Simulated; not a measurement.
**Si2As2O: a trial structure relaxed**

Where does this trial cell of Si2As2O go when cell and atoms are let free?

Method: DFT PBE, scalar-relativistic, plane waves, PAW.

**1. The starting structure**

It takes space group P-6m2 (No. 187, hexagonal). Conventional cell: a = 3.633 Å, b = 3.633 Å, c = 8.434 Å, α = 90.00°, β = 90.00°, γ = 120.00°. Si (site symmetry -6m2) is surrounded by 2 As at 1.81 Å. Around Si (site symmetry -6m2) lie 3 Si at 2.10 Å. Around As (site symmetry 3m) lie 1 Si at 1.81 Å. Around O (site symmetry -6m2) lie 2 As at 2.41 Å.

Structure file:

```cif
data_structure
_symmetry_space_group_name_H-M 'P 1'
_symmetry_Int_Tables_number 1
_cell_length_a 3.6333
_cell_length_b 3.6333
_cell_length_c 8.4339
_cell_angle_alpha 90.000
_cell_angle_beta 90.000
_cell_angle_gamma 120.000
_cell_volume 96.42
loop_
_atom_site_label
_atom_site_type_symbol
_atom_site_fract_x
_atom_site_fract_y
_atom_site_fract_z
_atom_site_occupancy
Si1 Si 0.33333 0.66667 0.50000 1
Si2 Si 0.66667 0.33333 0.50000 1
As1 As 0.33333 0.66667 0.71451 1
As2 As 0.33333 0.66667 0.28549 1
O1 O 0.33333 0.66667 0.00000 1
```

Recipe of the guess: random cell by space group and Wyckoff sites (P-6m2, No. 187). Lengths come from tabulated atomic sizes and are only a guess.

**2. A first look at the guess**

The input, input.yaml:

```yaml
crystal:
  lattice:
    - [3.63325425, 0.0, 0.0]
    - [-1.81662712, 3.14649048, 0.0]
    - [0.0, 0.0, 8.43385425]
  atoms:
    - { symbol: Si, position: [0.33333333, 0.66666667, 0.5] }
    - { symbol: Si, position: [0.66666667, 0.33333333, 0.5] }
    - { symbol: As, position: [0.33333333, 0.66666667, 0.71450767] }
    - { symbol: As, position: [0.33333333, 0.66666667, 0.28549233] }
    - { symbol: O, position: [0.33333333, 0.66666667, 0.0] }
basis:
  ecutwfc: 420
kpoints:
  mp_grid: { grid: [6, 6, 2] }
hamiltonian:
  xc: pbe
scf:
  occupations: { method: gaussian, width: 0.1 }
  lower_state_search: "off"
output:
  forces: true
  stress: true
  eigenvalues: true
```

On the command line:

```
$ dft run input.yaml --threads 1 --pin off --max-ram 2560MiB --backend cpu --events-out ev --progress --plain --runs-dir out
```

Standard output, cut to the lines that bear on the results:

```text
Warning: RAYON_NUM_THREADS=1 ignored (pool sized by the plan → 1); use --threads N
[...]
Pseudopotentials: kind: paw
Pseudopotential: Si, paw, valence charge 4, recommended cutoff 420 eV (normal), Si.paw
Pseudopotential: As, paw, valence charge 15, recommended cutoff 420 eV (normal), As.paw
Pseudopotential: O, paw, valence charge 6, recommended cutoff 420 eV (normal), O.paw
Functional definition: PBE
[...]
Crystal: 5 atoms, lattice volume = 96.416 Å³
Basis set: ecut = 420 eV, 1865 PW (Γ), exchange–correlation on 50×50×120 points (8 copies of the dense FFT grid, shifted against one another)
Bands: 27, of which v1, the nominal top of the filled ones, is band 22 counted from 1 (21 counted from 0)
Symmetry: 12 space group operations
[...]
SCF converged after 7 iterations
Free energy (F): -11536.702483 eV
[...]
E sigma→0 (E₀):  -11536.693315 eV
Entropy (-TS):   -0.018337 eV (-3.667 meV/atom)
Fermi energy:    6.377653 eV
[...]
--- Forces (eV/Å), atoms counted from 1 ---
  atom   1  Si     0.00000000    -0.00000000     0.00000000
  atom   2  Si     0.00000000    -0.00000000    -0.00000000
  atom   3  As     0.00000000    -0.00000000    18.23583782
  atom   4  As    -0.00000000    -0.00000000   -18.23583782
  atom   5  O      0.00000000    -0.00000000    -0.00000000
[...]
--- Stress (GPa, compression-positive) ---
       22.005466       0.000000       0.000000
        0.000000      22.005466      -0.000000
        0.000000      -0.000000      78.754287
  P = ⅓ Tr σ = 40.9217 GPa (409.217 kbar)
--- Band table (eV; the first three rows and the last of 14) ---
[... band rows left out ...]
[...]
```

Wall time 6.3 s (1 thread of Intel Xeon at 2.50GHz (Skylake/Cascade Lake), shared host); peak memory 0.34 GiB.

The probe gives pressure 40.9 GPa, largest force 18.24 eV/Å, gap on this mesh none (metal). A cheap, loose relaxation comes first.

[end of part 1 of 3]
